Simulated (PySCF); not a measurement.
**BBrH₅N: core binding energies at several levels of theory**

How much do the core binding energies of BBrH₅N (`[NH3+][BH2-]Br`) depend on the level of theory, and what does each level cost?

Computed with PySCF 2.14.0, with density-fitted response routines of our own, on a single molecule in the gas phase. Atoms are numbered from 0 throughout.

## Step 1: The starting structure

8 atoms, charge 0, multiplicity 1; geometry from: GFN2-xTB. The atoms were then displaced at random by about 0.01 Å, so the start is not that level's minimum.

Bonds of the start (Å): N0–B1 1.62, B1–Br2 1.98, N0–H3 1.02, N0–H4 1.03, N0–H5 1.05, B1–H6 1.19, B1–H7 1.19.

## Step 2: Geometry optimisation at PBE0-D3(BJ)/def2-SVP

The job: settings as JSON, then the geometry in Å.

```
{"job": {"xc": "PBE0", "basis": "def2-SVP", "d3": "d3bj", "grid": 1, "shake": 0.01, "kind": "geom"}, "charge": 0, "multiplicity": 1}
N     -0.795520     0.192570     0.052840
B      0.692150    -0.402080    -0.150830
Br     1.831500     1.032560     0.595250
H     -0.930410     0.405890     1.036400
H     -1.524940    -0.434580    -0.304900
H     -0.879180     1.106180    -0.458780
H      0.771070    -1.392810     0.495850
H      0.890470    -0.526870    -1.318280
```

Run with:

```bash
$ OMP_NUM_THREADS=1 python probes_run.py task.json out
```

This one command runs all jobs of the session in turn.

Output:

```text
step   0  E = -2656.04920924  max force = 0.022019
step   1  E = -2656.05098453  max force = 0.004412
step   2  E = -2656.05123722  max force = 0.002150
step   3  E = -2656.05133348  max force = 0.001766
step   4  E = -2656.05138528  max force = 0.001101
step   5  E = -2656.05143059  max force = 0.001100
step   6  E = -2656.05147468  max force = 0.001585
step   7  E = -2656.05149664  max force = 0.001001
step   8  E = -2656.05150236  max force = 0.000336
optimisation converged
```

Wall time 36 s (1 thread of Arm Neoverse N1, shared host); peak memory 0.36 GiB.

Relaxation path:

```
step  energy from step 0 (eV)  largest force component (eV/Å)
   0                   0.0000                          1.1323
   1                  -0.0483                          0.2269
   2                  -0.0552                          0.1106
   3                  -0.0578                          0.0908
   4                  -0.0592                          0.0566
   5                  -0.0604                          0.0566
   6                  -0.0616                          0.0815
   7                  -0.0622                          0.0515
   8                  -0.0624                          0.0173
```

Distances of close pairs at the start and the end, largest changes first:

```
  bond  before (Å)  after (Å)  change (Å)
B1–Br2       1.978      2.023      +0.045
 B1–H6       1.186      1.215      +0.029
 N0–H5       1.050      1.023      -0.028
 B1–H7       1.191      1.215      +0.024
 N0–H3       1.015      1.023      +0.007
 N0–H4       1.026      1.022      -0.004
 N0–B1       1.615      1.616      +0.001
```

The end geometry stands in the next job.

```
                         at the end point                 value
  point group (found at 0.08 Å tolerance)                    Cs
rotational constants (GHz, main isotopes)  25.208, 3.571, 3.269
                        dipole moment (D)                  6.47
```

## Step 3: Core holes by ΔSCF: SCAN, X2C

The job: settings as JSON, then the geometry in Å.

```
{"job": {"kind": "xps"}, "charge": 0, "multiplicity": 1}
N     -0.805682     0.151960     0.037829
B      0.721755    -0.352370    -0.120389
Br     1.809245     1.252916     0.457378
H     -0.991468     0.419585     1.007142
H     -1.471784    -0.573301    -0.236594
H     -0.965112     0.980312    -0.540063
H      0.867096    -1.285518     0.643676
H      0.891048    -0.602955    -1.296732
```

Method: delta-SCF UKS SCAN, pcX-2 on the ionised atom, pcseg-1 elsewhere, spin-free X2C.

Output:

```text
ground state, core basis on atom 0 (N), 111 functions
  cycle   1  E = -2681.27436386  |g| = 3.16e-01
  cycle   2  E = -2681.28653404  |g| = 2.86e-01
  cycle   3  E = -2681.30774468  |g| = 5.56e-02
  cycle   4  E = -2681.30838297  |g| = 2.29e-02
  cycle   5  E = -2681.30850829  |g| = 2.55e-03
  cycle   6  E = -2681.30851403  |g| = 4.91e-04
  E(ground) = -2681.45553210 Eh
hole in N 1s of atom 0
  cycle   1  E = -2665.61875285  |g| = 1.85e+00
  cycle   2  E = -2660.80795098  |g| = 2.95e+00
  cycle   3  E = -2665.90903930  |g| = 7.41e-01
  cycle   4  E = -2666.26415920  |g| = 2.34e-01
  cycle   5  E = -2666.28321984  |g| = 1.26e-01
  cycle   6  E = -2666.29263931  |g| = 3.70e-02
  cycle   7  E = -2666.29353109  |g| = 5.08e-03
  cycle   8  E = -2666.29354649  |g| = 1.70e-03
  cycle   9  E = -2666.29354720  |g| = 4.09e-04
  E(ion) = -2666.43948179 Eh   <S^2> = 0.7650   hole on atom = 1.000   binding energy = 408.608 eV
ground state, core basis on atom 1 (B), 111 functions
  cycle   1  E = -2681.28940621  |g| = 4.99e-02
  cycle   2  E = -2681.28928766  |g| = 3.12e-02
  cycle   3  E = -2681.28947680  |g| = 1.78e-02
  cycle   4  E = -2681.28957323  |g| = 2.44e-03
  cycle   5  E = -2681.28957304  |g| = 5.48e-04
  cycle   6  E = -2681.28957358  |g| = 1.14e-04
  E(ground) = -2681.44047064 Eh
hole in B 1s of atom 1
  cycle   1  E = -2673.68815537  |g| = 1.17e+00
  cycle   2  E = -2672.64064909  |g| = 1.75e+00
  cycle   3  E = -2674.02223795  |g| = 3.56e-01
  cycle   4  E = -2674.08845868  |g| = 1.61e-01
  cycle   5  E = -2674.10407787  |g| = 3.76e-02
  cycle   6  E = -2674.10461585  |g| = 1.75e-02
  cycle   7  E = -2674.10476463  |g| = 4.94e-03
  cycle   8  E = -2674.10478757  |g| = 1.85e-03
  cycle   9  E = -2674.10479765  |g| = 7.41e-04
  cycle  10  E = -2674.10479889  |g| = 2.74e-04
  E(ion) = -2674.25368088 Eh   <S^2> = 0.7800   hole on atom = 1.000   binding energy = 195.563 eV
```

It took 12 s on 1 thread of Arm Neoverse N1, shared host; peak memory 0.36 GiB.

The holes in one table. −ε is the ground-state orbital energy:

```
     hole  stands for                       environment  ΔSCF (eV)  −ε (eV)   ⟨S²⟩
N1s on N0          N0  donor nitrogen of a Lewis adduct     408.61    388.8  0.765
B1s on B1          B1        boron bonded to Br, N, 2 H     195.56    179.9  0.780
```

## Step 4: Core-electron binding energies: B3LYP, X2C

Settings changed since step 3:

```diff
@@ -1,2 +1,2 @@
-{"job": {"kind": "xps"}, "charge": 0, "multiplicity": 1}
+{"job": {"kind": "xps", "xc": "B3LYP"}, "charge": 0, "multiplicity": 1}
 N     -0.805682     0.151960     0.037829
```

With the program's defaults for keys left out, this is: delta-SCF UKS B3LYP, pcX-2 on the ionised atom, pcseg-1 elsewhere, spin-free X2C.

Output:

```text
ground state, core basis on atom 0 (N), 111 functions
  cycle   1  E = -2681.37399060  |g| = 3.12e-01
  cycle   2  E = -2681.39154122  |g| = 2.48e-01
  cycle   3  E = -2681.40851128  |g| = 3.38e-02
  cycle   4  E = -2681.40870183  |g| = 1.98e-02
  cycle   5  E = -2681.40878201  |g| = 2.27e-03
  cycle   6  E = -2681.40878392  |g| = 6.84e-04
  cycle   7  E = -2681.40878415  |g| = 2.22e-04
  E(ground) = -2681.41259498 Eh
hole in N 1s of atom 0
  cycle   1  E = -2665.72795133  |g| = 1.86e+00
  cycle   2  E = -2662.53154703  |g| = 2.83e+00
  cycle   3  E = -2666.15942947  |g| = 5.79e-01
  cycle   4  E = -2666.35091587  |g| = 2.77e-01
  cycle   5  E = -2666.39244038  |g| = 8.02e-02
  cycle   6  E = -2666.39594429  |g| = 2.53e-02
  cycle   7  E = -2666.39636735  |g| = 4.37e-03
  cycle   8  E = -2666.39637639  |g| = 1.12e-03
  cycle   9  E = -2666.39637784  |g| = 2.77e-04
  E(ion) = -2666.40023746 Eh   <S^2> = 0.7589   hole on atom = 1.000   binding energy = 408.507 eV
ground state, core basis on atom 1 (B), 111 functions
  cycle   1  E = -2681.39388954  |g| = 3.56e-02
  cycle   2  E = -2681.39386967  |g| = 2.09e-02
  cycle   3  E = -2681.39394029  |g| = 1.14e-02
  cycle   4  E = -2681.39396870  |g| = 1.18e-03
  cycle   5  E = -2681.39396913  |g| = 2.72e-04
  E(ground) = -2681.39768437 Eh
hole in B 1s of atom 1
  cycle   1  E = -2673.77517113  |g| = 1.17e+00
  cycle   2  E = -2673.06411110  |g| = 1.57e+00
  cycle   3  E = -2674.14301449  |g| = 3.05e-01
  cycle   4  E = -2674.19183705  |g| = 1.10e-01
  cycle   5  E = -2674.19923402  |g| = 1.62e-02
  cycle   6  E = -2674.19935960  |g| = 6.84e-03
  cycle   7  E = -2674.19938320  |g| = 1.80e-03
  cycle   8  E = -2674.19938771  |g| = 6.51e-04
  cycle   9  E = -2674.19938715  |g| = 2.53e-04
  E(ion) = -2674.20308974 Eh   <S^2> = 0.7619   hole on atom = 1.000   binding energy = 195.775 eV
```

Run time: 14 s. Hardware: 1 thread of Arm Neoverse N1, shared host; peak memory 0.43 GiB.

The holes in one table. −ε is the ground-state orbital energy:

```
     hole  stands for                       environment  ΔSCF (eV)  −ε (eV)   ⟨S²⟩
N1s on N0          N0  donor nitrogen of a Lewis adduct     408.51    392.6  0.759
B1s on B1          B1        boron bonded to Br, N, 2 H     195.77    183.6  0.762
```

## Step 5: Core-electron binding energies: PBE0, X2C

Settings changed since step 4:

```diff
@@ -1,2 +1,2 @@
-{"job": {"kind": "xps", "xc": "B3LYP"}, "charge": 0, "multiplicity": 1}
+{"job": {"kind": "xps", "xc": "PBE0"}, "charge": 0, "multiplicity": 1}
 N     -0.805682     0.151960     0.037829
```

With the program's defaults for keys left out, this is: delta-SCF UKS PBE0, pcX-2 on the ionised atom, pcseg-1 elsewhere, spin-free X2C.

Output:

```text
ground state, core basis on atom 0 (N), 111 functions
  cycle   1  E = -2680.93504884  |g| = 2.90e-01
  cycle   2  E = -2680.95515346  |g| = 1.93e-01
  cycle   3  E = -2680.96613311  |g| = 1.88e-02
  cycle   4  E = -2680.96622438  |g| = 5.03e-03
  cycle   5  E = -2680.96622837  |g| = 2.40e-03
  cycle   6  E = -2680.96623021  |g| = 5.03e-04
  cycle   7  E = -2680.96623012  |g| = 1.09e-04
  E(ground) = -2680.96924026 Eh
hole in N 1s of atom 0
  cycle   1  E = -2665.30125651  |g| = 1.86e+00
  cycle   2  E = -2663.92248797  |g| = 2.33e+00
  cycle   3  E = -2665.84856841  |g| = 4.37e-01
  cycle   4  E = -2665.94050723  |g| = 2.20e-01
  cycle   5  E = -2665.96876429  |g| = 5.47e-02
  cycle   6  E = -2665.97041702  |g| = 1.42e-02
  cycle   7  E = -2665.97055119  |g| = 2.80e-03
  cycle   8  E = -2665.97055977  |g| = 9.54e-04
  cycle   9  E = -2665.97055921  |g| = 2.25e-04
  E(ion) = -2665.97358861 Eh   <S^2> = 0.7607   hole on atom = 1.000   binding energy = 408.052 eV
ground state, core basis on atom 1 (B), 111 functions
  cycle   1  E = -2680.95079660  |g| = 4.84e-02
  cycle   2  E = -2680.95077636  |g| = 2.36e-02
  cycle   3  E = -2680.95084512  |g| = 1.52e-02
  cycle   4  E = -2680.95089307  |g| = 1.12e-03
  cycle   5  E = -2680.95089546  |g| = 1.89e-04
  E(ground) = -2680.95384582 Eh
hole in B 1s of atom 1
  cycle   1  E = -2673.35772022  |g| = 1.17e+00
  cycle   2  E = -2672.83128904  |g| = 1.43e+00
  cycle   3  E = -2673.72917793  |g| = 2.91e-01
  cycle   4  E = -2673.77516922  |g| = 8.83e-02
  cycle   5  E = -2673.77990705  |g| = 1.17e-02
  cycle   6  E = -2673.77999432  |g| = 2.94e-03
  cycle   7  E = -2673.78000288  |g| = 1.96e-03
  cycle   8  E = -2673.78000719  |g| = 8.01e-04
  cycle   9  E = -2673.78000869  |g| = 2.50e-04
  E(ion) = -2673.78294806 Eh   <S^2> = 0.7681   hole on atom = 1.000   binding energy = 195.130 eV
```

It took 15 s on 1 thread of Arm Neoverse N1, shared host; peak memory 0.43 GiB.

Binding energies by hole, beside the orbital energy of the ground state; the difference holds orbital relaxation and, for a density functional, its self-interaction error:

```
     hole  stands for                       environment  ΔSCF (eV)  −ε (eV)   ⟨S²⟩
N1s on N0          N0  donor nitrogen of a Lewis adduct     408.05    394.4  0.761
B1s on B1          B1        boron bonded to Br, N, 2 H     195.13    184.5  0.768
```

## Step 6: Core-electron binding energies: PBE, X2C

Settings changed since step 5:

```diff
@@ -1,2 +1,2 @@
-{"job": {"kind": "xps", "xc": "PBE0"}, "charge": 0, "multiplicity": 1}
+{"job": {"kind": "xps", "xc": "PBE"}, "charge": 0, "multiplicity": 1}
 N     -0.805682     0.151960     0.037829
```

With the program's defaults for keys left out, this is: delta-SCF UKS PBE, pcX-2 on the ionised atom, pcseg-1 elsewhere, spin-free X2C.

Output:

```text
ground state, core basis on atom 0 (N), 111 functions
  cycle   1  E = -2680.82323107  |g| = 3.58e-01
  cycle   2  E = -2680.81890003  |g| = 4.13e-01
  cycle   3  E = -2680.86680723  |g| = 7.04e-02
  cycle   4  E = -2680.86791218  |g| = 2.75e-02
  cycle   5  E = -2680.86809712  |g| = 3.28e-03
  cycle   6  E = -2680.86809984  |g| = 7.16e-04
  cycle   7  E = -2680.86809867  |g| = 2.05e-04
  E(ground) = -2680.87226901 Eh
hole in N 1s of atom 0
  cycle   1  E = -2665.21789437  |g| = 1.87e+00
  cycle   2  E = -2659.71815598  |g| = 3.14e+00
  cycle   3  E = -2665.43205528  |g| = 8.01e-01
  cycle   4  E = -2665.83301426  |g| = 3.11e-01
  cycle   5  E = -2665.87201579  |g| = 1.59e-01
  cycle   6  E = -2665.88712303  |g| = 4.86e-02
  cycle   7  E = -2665.88869069  |g| = 7.07e-03
  cycle   8  E = -2665.88871621  |g| = 1.68e-03
  cycle   9  E = -2665.88871863  |g| = 2.56e-04
  E(ion) = -2665.89293025 Eh   <S^2> = 0.7589   hole on atom = 1.000   binding energy = 407.609 eV
ground state, core basis on atom 1 (B), 111 functions
  cycle   1  E = -2680.85277571  |g| = 5.83e-02
  cycle   2  E = -2680.85265658  |g| = 3.13e-02
  cycle   3  E = -2680.85270022  |g| = 2.79e-02
  cycle   4  E = -2680.85288245  |g| = 1.85e-03
  cycle   5  E = -2680.85288342  |g| = 5.28e-04
  cycle   6  E = -2680.85288227  |g| = 1.28e-04
  E(ground) = -2680.85697369 Eh
hole in B 1s of atom 1
  cycle   1  E = -2673.27271243  |g| = 1.18e+00
  cycle   2  E = -2671.65615547  |g| = 2.06e+00
  cycle   3  E = -2673.58906986  |g| = 4.09e-01
  cycle   4  E = -2673.65897580  |g| = 2.57e-01
  cycle   5  E = -2673.69499006  |g| = 8.08e-02
  cycle   6  E = -2673.69771257  |g| = 1.91e-02
  cycle   7  E = -2673.69787372  |g| = 3.20e-03
  cycle   8  E = -2673.69788040  |g| = 4.10e-04
  E(ion) = -2673.70196070 Eh   <S^2> = 0.7648   hole on atom = 1.000   binding energy = 194.698 eV
```

Run time: 8.2 s. Hardware: 1 thread of Arm Neoverse N1, shared host; peak memory 0.43 GiB.

Binding energies by hole, beside the orbital energy of the ground state; the difference holds orbital relaxation and, for a density functional, its self-interaction error:

```
     hole  stands for                       environment  ΔSCF (eV)  −ε (eV)   ⟨S²⟩
N1s on N0          N0  donor nitrogen of a Lewis adduct     407.61    383.4  0.759
B1s on B1          B1        boron bonded to Br, N, 2 H     194.70    176.9  0.765
```

(Part 1 of 2 ends here.)
